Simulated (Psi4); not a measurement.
# [BF4]− (tetrafluoroborate): wB97X-V/aug-cc-pVDZ

What is the energy change on altering one bond length of [BF4]− (tetrafluoroborate) at wB97X-V/aug-cc-pVDZ? 

The calculation is run with Psi4 1.11.

1 further run of the same task is left out (it didn't finish). Runs told in other sessions of the task aren't counted.

### Step 1. The structure to begin with

[BF4]−: 5 atoms, total charge -1, spin state singlet. As SMILES, `F[B-](F)(F)F`. The coordinates come from a PBE0-D4/def2-TZVPD relaxation.

Bond lengths: F1–B2 1.406 Å, B2–F3 1.406 Å, B2–F4 1.406 Å, B2–F5 1.406 Å. Angles: F1–B2–F3 109.5°, F1–B2–F4 109.5°, F1–B2–F5 109.5°, F3–B2–F4 109.5°, F3–B2–F5 109.5°, F4–B2–F5 109.5°.

### Step 2. A single-point energy at wB97X-V/aug-cc-pVDZ

File calc.py:

```python
import psi4

psi4.set_memory(2200000000)
psi4.set_num_threads(1)
psi4.core.set_output_file('run.log', False)

m = psi4.geometry("""
-1 1
F     -0.057100    -0.040200     1.404000
B      0.000000     0.000000     0.000100
F      0.948900    -0.931000    -0.457200
F     -1.262500    -0.319100    -0.529700
F      0.370700     1.290300    -0.417200
symmetry c1
""")

psi4.set_options(dict(puream=True, e_convergence=1e-09, d_convergence=1e-08, scf_type='pk', dft_radial_points=99, dft_spherical_points=590))

e_tot = psi4.energy("wb97x-v/aug-cc-pVDZ", molecule=m)
print('E =', round(e_tot, 9))
```

Command:

```
$ python calc.py
```

run.log:

```text
[...]
  Running in c1 symmetry.
[...]
  Nuclear repulsion =  179.786669064899513
[...]
  Multiplicity = 1
[...]
  Nalpha       = 21
  Nbeta        = 21
[...]
    Number of basis functions: 115
[...]
   @RKS iter   1:  -424.27525532007246   -9.96795e-01   6.23560e-03 DIIS/ADIIS
[...]
   @RKS iter   9:  -424.44759500592210   -9.17453e-11   6.14080e-09 DIIS
[...]
    Orbital Energies [Eh]
    ---------------------
    Doubly Occupied:
       1A    -24.541572     2A    -24.541528     3A    -24.541516
       4A    -24.541515     5A     -6.765037     6A     -1.133512
       7A     -1.076114     8A     -1.076050     9A     -1.076042
      10A     -0.480376    11A     -0.417026    12A     -0.417004
      13A     -0.417001    14A     -0.328268    15A     -0.328265
      16A     -0.303013    17A     -0.302994    18A     -0.302993
      19A     -0.269673    20A     -0.269672    21A     -0.269650
[...]
  @RKS Final Energy:  -424.44759500592210
   => Energetics <=
    Nuclear Repulsion Energy =            179.7866690648995132
    One-Electron Energy =                -959.2966576426788379
    Two-Electron Energy =                 388.1290912612972193
    DFT Exchange-Correlation Energy =     -33.2399571243388863
    Empirical Dispersion Energy =           0.0000000000000000
    VV10 Nonlocal Energy =                  0.1732594348988247
    Total Energy =                       -424.4475950059220963
[...]
 Multipole Moments:
 ------------------------------------------------------------------------------------
     Multipole            Electronic (a.u.)      Nuclear  (a.u.)        Total (a.u.)
 ------------------------------------------------------------------------------------
 L = 1.  Multiply by 2.5417464519 to convert [e a0] to [Debye]
 Dipole X            :          0.0000132           -0.0000000            0.0000132
 Dipole Y            :         -0.0000412            0.0000000           -0.0000412
 Dipole Z            :          0.0005456           -0.0000444            0.0005012
 Magnitude           :                                                    0.0005031
[...]
```

The script printed:

```text
E = -424.447595006
```

Run time: 87 s. Hardware: 1 thread of AMD EPYC 7R43 (Zen 3), shared host; peak memory 0.95 GiB.

### Step 3. The distorted shape, same level

File input.json:

```json
{
  "schema_name": "qcschema_input",
  "schema_version": 1,
  "molecule": {
    "schema_name": "qcschema_molecule",
    "schema_version": 2,
    "symbols": ["F", "B", "F", "F", "F"],
    "geometry": [-0.16185882, -0.11395238, 3.97975566, 0.0, 0.0, 0.00018897, 1.79316112, -1.75933502, -0.86398278, -2.38577923, -0.60301161, -1.00098793, 0.70052147, 2.43831362, -0.78839374],
    "molecular_charge": -1,
    "molecular_multiplicity": 1,
    "fix_symmetry": "c1"
  },
  "driver": "energy",
  "model": {
    "method": "wb97x-v",
    "basis": "aug-cc-pVDZ"
  },
  "keywords": {
    "puream": true,
    "e_convergence": 1e-09,
    "d_convergence": 1e-08,
    "scf_type": "pk",
    "dft_radial_points": 99,
    "dft_spherical_points": 590
  }
}
```

Command:

```
$ psi4 --qcschema input.json -n 1 --memory 2200MB
```

stdout:

```text
[...]
  Running in c1 symmetry.
[...]
  Nuclear repulsion =  162.495189977687630
[...]
  Multiplicity = 1
[...]
  Nalpha       = 21
  Nbeta        = 21
[...]
    Number of basis functions: 115
[...]
   @RKS iter   1:  -424.16595173431682   -1.25764e+00   6.67602e-03 ADIIS/DIIS
[...]
   @RKS iter  11:  -424.37389120693507   -1.36424e-12   9.41113e-09 DIIS
[...]
    Orbital Energies [Eh]
    ---------------------
    Doubly Occupied:
       1A    -24.598031     2A    -24.598017     3A    -24.598013
       4A    -24.480142     5A     -6.852944     6A     -1.171347
       7A     -1.126652     8A     -1.126639     9A     -0.964611
      10A     -0.517947    11A     -0.453815    12A     -0.453810
      13A     -0.414230    14A     -0.364848    15A     -0.364846
      16A     -0.335377    17A     -0.335372    18A     -0.318032
      19A     -0.241619    20A     -0.222452    21A     -0.222452
[...]
  @RKS Final Energy:  -424.37389120693507
   => Energetics <=
    Nuclear Repulsion Energy =            162.4951899776876303
    One-Electron Energy =                -923.9275753206455875
    Two-Electron Energy =                 369.9857476775361533
    DFT Exchange-Correlation Energy =     -33.1021204977582926
    Empirical Dispersion Energy =           0.0000000000000000
    VV10 Nonlocal Energy =                  0.1748669562450500
    Total Energy =                       -424.3738912069350704
[...]
 Multipole Moments:
 ------------------------------------------------------------------------------------
     Multipole            Electronic (a.u.)      Nuclear  (a.u.)        Total (a.u.)
 ------------------------------------------------------------------------------------
 L = 1.  Multiply by 2.5417464519 to convert [e a0] to [Debye]
 Dipole X            :          0.0577137           -0.0025375            0.0551761
 Dipole Y            :          0.0405358           -0.0017864            0.0387494
 Dipole Z            :         -1.4174957            0.0623444           -1.3551513
 Magnitude           :                                                    1.3568275
[...]
```

The result, in JSON:

```text
{
 "driver": "energy",
 "model": {
  "method": "wb97x-v",
  "basis": "aug-cc-pVDZ"
 },
 "success": true,
 "return_result": -424.37389120693507,
 "properties": {
  "calcinfo_nbasis": 115,
  "calcinfo_nmo": 115,
  "calcinfo_nalpha": 21,
  "calcinfo_nbeta": 21,
  "calcinfo_natom": 5,
  "nuclear_repulsion_energy": 162.49518997768763,
  "return_energy": -424.37389120693507,
  "scf_one_electron_energy": -923.9275753206456,
  "scf_two_electron_energy": 369.98574767753615,
  "scf_vv10_energy": 0.17486695624505,
  "scf_xc_energy": -33.10212049775829,
  "scf_dipole_moment": [0.05517614242705607, 0.038749380678646035, -1.355151254022423],
  "scf_total_energy": -424.37389120693507,
  "scf_iterations": 11
 }
}
```

It took 1.7 min on 1 thread of AMD EPYC 7R43 (Zen 3), shared host; peak memory 0.94 GiB.

### Step 4. Summary of results

At wB97X-V/aug-cc-pVDZ:

| quantity | value |
| --- | --- |
| first shape: total energy | -424.44760 Eh |
| first shape: HOMO energy | -7.34 eV |
| first shape: LUMO energy | 5.07 eV |
| first shape: HOMO–LUMO gap (to an unbound level, set by the basis) | 12.41 eV |
| distorted shape: total energy | -424.37389 Eh |
| distorted shape: HOMO energy | -6.05 eV |
| distorted shape: LUMO energy | 4.94 eV |
| distorted shape: HOMO–LUMO gap (to an unbound level, set by the basis) | 10.99 eV |
| energy change with the F1–B2 bond stretched from 1.406 to 2.108 Å | 2.006 eV |

**Reading.** With the F1–B2 bond stretched from 1.406 to 2.108 Å the energy rises by 2.01 eV (46 kcal/mol). The first shape isn't relaxed at this level, so the change isn't measured from a minimum.
